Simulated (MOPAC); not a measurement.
# SiSe (SMILES [Si][Se]) at PM7

What is the vertical ionisation energy of SiSe at PM7? 

The calculation is run with MOPAC 23.2.5.

## Step 1: The structure to begin with

The species is SiSe (2 atoms), meant as a singlet with charge 0. As SMILES, `[Si][Se]`. Geometry: optimised at PM7.

Bond lengths: Si1–Se2 2.064 Å.

## Step 2: The harmonic vibrations at PM7

The input, calc.mop:

```
PM7 FORCE THERMO(200,600,200) AUX(PRECISION=9) THREADS=1
SeSi

Si -0.008918 1 0.001000 1 0.028944 1
Se 0.004280 1 -0.017366 1 2.092703 1
```

Started as:

```bash
mopac calc.mop
```

calc.out, shortened:

```text
MOPAC v23.2.5
PM7 CALCULATION RESULTS
[...]
           Empirical Formula: Si Se  =     2 atoms
      MOLECULAR POINT GROUP   :   C*v
[...]
 DIPOLE           X         Y         Z       TOTAL
 POINT-CHG.    -3.165     0.000     0.000     3.165
 HYBRID         1.150     0.000     0.000     1.150
 SUM           -2.015     0.000     0.000     2.015
          GRADIENT NORM =   0.00100
[...]
          ZERO POINT ENERGY       0.756 KCAL/MOL
[...]
 FREQUENCY           528.59         Si1 -- Se2        +100.0% (100.0%)    100.0%
[...]
   TEMP. (K)   PARTITION FUNCTION   H.O.F.    ENTHALPY  HEAT CAPACITY ENTROPY
                                   KCAL/MOL   CAL/MOLE    CAL/K/MOL  CAL/K/MOL
 298.00  VIB.     0.1085D+01                   127.7115     1.1861     0.5898
         ROT.     0.1084D+04                   592.1869     1.9872    15.8750
         INT.     0.1176D+04                   719.8983     3.1734    16.4648
         TRA.     0.1071D+28                  1480.4672     4.9680    39.9187
         TOT.                       51.101    2200.3655     8.1414    56.3835
 200.00  VIB.     0.1023D+01                    34.4910     0.6707     0.2173
         ROT.     0.7277D+03                   397.4409     1.9872    15.0826
[...]
           FORCE CONSTANT IN CARTESIAN COORDINATES (Millidynes/A)
    ATOM   CHEMICAL       X               Y               Z
   NUMBER   SYMBOL  FORCE CONSTANT  FORCE CONSTANT  FORCE CONSTANT
      1      Si        3.410400        0.003928        0.003928
      2      Se        3.410400        0.003928        0.003928
[...]
 * JOB ENDED NORMALLY *
[...]
```

It took 0.08 s on 1 thread of Arm Neoverse N1, shared host.

## Step 3: The doublet cation: a single-point energy at PM7

The input, run.mop:

```
PM7 CHARGE=1 1SCF UHF DISP DOUBLET AUX(PRECISION=6) T=10M THREADS=1
SeSi charge 1

Si -0.008918 1 0.001000 1 0.028944 1
Se 0.004280 1 -0.017366 1 2.092703 1
```

Started as:

```bash
mopac run.mop
```

run.out, shortened:

```text
MOPAC v23.2.5
PM7 CALCULATION RESULTS
[...]
           Empirical Formula: Si Se  =     2 atoms
      MOLECULAR POINT GROUP   :   C*v
[...]
     SCF FIELD WAS ACHIEVED
[...]
                              SUM =        239.79244 KCAL/MOL = FINAL HEAT OF FORMATION
          TOTAL ENERGY            =       -250.43348 EV
          ELECTRONIC ENERGY       =       -364.71016 EV
          CORE-CORE REPULSION     =        114.27668 EV
          COSMO AREA              =         99.29 SQUARE ANGSTROMS
          COSMO VOLUME            =         88.10 CUBIC ANGSTROMS
          IONIZATION POTENTIAL    =         14.193541 EV
          ALPHA SOMO LUMO (EV)    =        -14.583 -7.813
          BETA  SOMO LUMO (EV)    =        -14.194 -6.339
          NO. OF ALPHA ELECTRONS  =          5
          NO. OF BETA  ELECTRONS  =          4
          MOLECULAR WEIGHT        =        107.0455         POINT GROUP:  C*v
[...]
                             CARTESIAN COORDINATES
   1   Si       -0.008918000     0.001000000     0.028944000
   2   Se        0.004280000    -0.017366000     2.092703000
           Empirical Formula: Si Se  =     2 atoms
      MOLECULAR POINT GROUP   :   C*v
[...]
              NET ATOMIC CHARGES AND DIPOLE CONTRIBUTIONS
  ATOM NO.   TYPE          CHARGE      No. of ELECS.   s-Pop       p-Pop       d-Pop
    1         Si           0.236812        3.7632     1.10140     2.61575     0.04604
    2         Se           0.763188        5.2368     1.95050     3.28631
 DIPOLE           X         Y         Z       TOTAL
 POINT-CHG.     0.002    -0.002     0.253     0.253
 HYBRID        -0.014     0.020    -2.264     2.264
 SUM           -0.013     0.018    -2.011     2.011
[...]
                    (S**2)  =    1.454903
[...]
 * JOB ENDED NORMALLY *
[...]
```

Wall time 0.04 s (1 thread of Arm Neoverse N1, shared host).

## Step 4: Results

Level: PM7.

| quantity | value |
| --- | --- |
| run 2, PM7: heat of formation | 51.1 kcal/mol |
| run 2, PM7: harmonic wavenumber | 529 cm⁻¹ |
| run 2, PM7: zero-point energy | 3.2 kJ/mol |
| doublet cation: total energy | -9.20326 Eh |
| doublet cation: HOMO energy (over α and β) | -14.19 eV |
| doublet cation: LUMO energy (over α and β) | -7.81 eV |
| doublet cation: heat of formation | 239.8 kcal/mol |
| doublet cation: ⟨S²⟩ | 1.455 |
| vertical ionisation energy (to the doublet cation) | 8.182 eV |

What this shows: Removing an electron at fixed nuclei costs 8.18 eV (789 kJ/mol). The one mode (run 2, PM7) is real, so the shape is a minimum at this level. ⟨S²⟩ (doublet cation) is 1.45 where a pure doublet has 0.75: the reference is spin-contaminated.
